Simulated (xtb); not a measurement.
# CH5O2Si2 (SMILES O=[C][SiH2]O[SiH3]) at GFN2-xTB

Wanted: a structure relaxation of CH5O2Si2. 

The calculation is run with xtb 6.7.1 later snapshot.

7 further runs of the same task are left out: 7 set aside as unsound or not needed.

### Step 1. Starting point

The species is CH5O2Si2 (10 atoms), meant as a doublet with charge 0. As SMILES, `O=[C][SiH2]O[SiH3]`. Geometry: relaxed at GFN2-xTB. This is one conformer, not always the lowest. The run starts from this shape.

Bond lengths: O1–C2 1.176 Å, C2–Si3 1.884 Å, Si3–O4 1.615 Å, O4–Si5 1.622 Å, Si3–H6 1.462 Å, Si3–H7 1.461 Å, Si5–H8 1.460 Å, Si5–H9 1.462 Å, Si5–H10 1.461 Å. Some angles: O1–C2–Si3 140.2°, C2–Si3–O4 103.3°, Si3–O4–Si5 167.0°, C2–Si3–H6 101.6°, C2–Si3–H7 122.7°, O4–Si3–H6 110.9°, O4–Si3–H7 103.8°, O4–Si5–H8 108.0°, O4–Si5–H9 106.2°, O4–Si5–H10 105.0°.

### Step 2. A geometry optimisation at GFN2-xTB

Input file start.xyz:

```xyz
10

O      2.35271    -2.38564     0.15503
C      1.69787    -1.43798     0.39185
Si     1.31998     0.27038    -0.30656
O     -0.29181     0.34992    -0.24435
Si    -1.85884     0.34946     0.17327
H      1.92375     1.14101     0.70076
H      1.63495     0.64909    -1.68225
H     -2.05115    -0.66981     1.20128
H     -2.14931     1.69259     0.67097
H     -2.57815     0.04098    -1.06000
```

Started as:

```sh
$ xtb --opt vtight -c 0 --uhf 1 --gfn2 -- start.xyz > xtb.out
```

Log:

```text
* xtb version 6.7.1
[...]
          :  # basis functions                  37          :
[...]
          :  # electrons                        29          :
[...]
          :  Hamiltonian                  GFN2-xTB          :
[...]
          :  net charge                          0          :
          :  unpaired electrons                  1          :
[...]
   *** convergence criteria satisfied after 13 iterations ***
[...]
   *** GEOMETRY OPTIMIZATION CONVERGED AFTER 13 ITERATIONS ***
[...]
   *** convergence criteria satisfied after 3 iterations ***
[...]
         ::                     SUMMARY                     ::
         :::::::::::::::::::::::::::::::::::::::::::::::::::::
         :: total energy             -16.302761127080 Eh    ::
         :: gradient norm              0.000052113152 Eh/a0 ::
         :: HOMO-LUMO gap              0.642916627073 eV    ::
         ::.................................................::
         :: SCC energy               -16.439244135981 Eh    ::
         :: -> isotropic ES            0.053116204541 Eh    ::
         :: -> anisotropic ES          0.002015590104 Eh    ::
         :: -> anisotropic XC          0.000522408149 Eh    ::
         :: -> dispersion             -0.006324639317 Eh    ::
         :: repulsion energy           0.136483008900 Eh    ::
         :: add. restraining           0.000000000000 Eh    ::
         :: total charge              -0.000000000000 e     ::
         :::::::::::::::::::::::::::::::::::::::::::::::::::::
[...]
        15        1.0000           -0.3069619              -8.3529 (HOMO)
        16        0.0000           -0.2833351              -7.7099 (LUMO)
[...]
     #   Z          covCN         q      C6AA      α(0)
     1   8          0.856    -0.208    18.190     5.718
     2   6          1.733     0.062    29.738     8.823
     3  14          3.533     0.479   100.007    19.289
     4   8          1.540    -0.445    21.817     6.301
     5  14          3.574     0.514    98.173    19.055
     6   1          0.919    -0.080     4.904     3.464
     7   1          0.919    -0.050     4.102     3.168
     8   1          0.919    -0.091     5.255     3.585
     9   1          0.919    -0.094     5.364     3.622
    10   1          0.919    -0.088     5.171     3.557
[...]
     #   Z sym  total        # sym  WBO       # sym  WBO       # sym  WBO
 ---------------------------------------------------------------------------
     1   8      2.358 --     2      2.257
     2   6      3.354 --     1      2.257     3      0.982
     3  14      3.970 --     4      1.111     2      0.982     7      0.875
                             6      0.874
     4   8      2.355 --     3      1.111     5      1.073
     5  14      3.813 --     4      1.073     8      0.894    10      0.894
                             9      0.892
     6   1      0.994 --     3      0.874
     7   1      0.997 --     3      0.875
     8   1      0.992 --     5      0.894
     9   1      0.991 --     5      0.892
    10   1      0.992 --     5      0.894
 ---------------------------------------------------------------------------
[...]
molecular dipole:
                 x           y           z       tot (Debye)
 q only:       -0.386       0.657       0.015
   full:       -0.290       0.589      -0.067       1.677
molecular quadrupole (traceless):
[...]
          | TOTAL ENERGY              -16.302761127080 Eh   |
          | GRADIENT NORM               0.000052113152 Eh/α |
          | HOMO-LUMO GAP               0.642916627073 eV   |
           -------------------------------------------------
[...]
```

Standard error:

```text
normal termination of xtb
```

It also wrote xtbopt.xyz:

```text
10
 energy: -16.302761127080 gnorm: 0.000052113152 xtb: 6.7.1
O            2.42080322770028       -2.37111736192319        0.13787800920298
C            1.71921980926757       -1.45642834907261        0.37098075691955
Si           1.30719035042261        0.25454113598622       -0.30136441930811
O           -0.30764351468516        0.28575736220136       -0.28247349510255
Si          -1.86353327126068        0.35703798602889        0.17013213523289
H            1.86428529711553        1.11759086399434        0.73863305185351
H            1.64242784998742        0.67377423009740       -1.66058754186261
H           -2.06855360721808       -0.62359077133832        1.23306216090024
H           -2.10091423741994        1.72218470711329        0.63579800004284
H           -2.61328190390916        0.04025019691255       -1.04205865787874
```

Wall time 0.07 s (1 thread of Arm Neoverse V2, shared host).

Step by step:

```
step  energy from the first frame kept (eV)
   0                                 0.0000
   1                                -0.0001
   2                                -0.0002
   3                                -0.0003
   4                                -0.0004
   5                                -0.0006
   6                                -0.0006
   7                                -0.0007
   8                                -0.0007
   9                                -0.0007
  10                                -0.0007
  11                                -0.0007
  12                                -0.0007
```

After the run. Bond lengths: O1–C2 1.176 Å, C2–Si3 1.884 Å, Si3–O4 1.615 Å, O4–Si5 1.622 Å, Si3–H6 1.462 Å, Si3–H7 1.461 Å, Si5–H8 1.461 Å, Si5–H9 1.462 Å, Si5–H10 1.460 Å. Some angles: O1–C2–Si3 140.0°, C2–Si3–O4 103.4°, Si3–O4–Si5 164.4°, C2–Si3–H6 101.5°, C2–Si3–H7 122.8°, O4–Si3–H6 111.2°, O4–Si3–H7 103.6°, O4–Si5–H8 108.0°, O4–Si5–H9 106.6°, O4–Si5–H10 104.6°.

### Step 3. Results

Level: GFN2-xTB.

```
                      quantity          value
       total energy at the end   -16.30276 Eh
                 dipole moment         1.68 D
   HOMO energy (partly filled)       -8.35 eV
                   LUMO energy       -7.71 eV
             dispersion energy  -16.61 kJ/mol
mean polarisability (D4 model)     76.6 bohr³
```

At the final geometry: Bond lengths: O1–C2 1.176 Å, C2–Si3 1.884 Å, Si3–O4 1.615 Å, O4–Si5 1.622 Å, Si3–H6 1.462 Å, Si3–H7 1.461 Å, Si5–H8 1.461 Å, Si5–H9 1.462 Å, Si5–H10 1.460 Å. Some angles: O1–C2–Si3 140.0°, C2–Si3–O4 103.4°, Si3–O4–Si5 164.4°, C2–Si3–H6 101.5°, C2–Si3–H7 122.8°, O4–Si3–H6 111.2°, O4–Si3–H7 103.6°, O4–Si5–H8 108.0°, O4–Si5–H9 106.6°, O4–Si5–H10 104.6°. The optimisation took 13 steps and changed the energy by -0.001 eV.
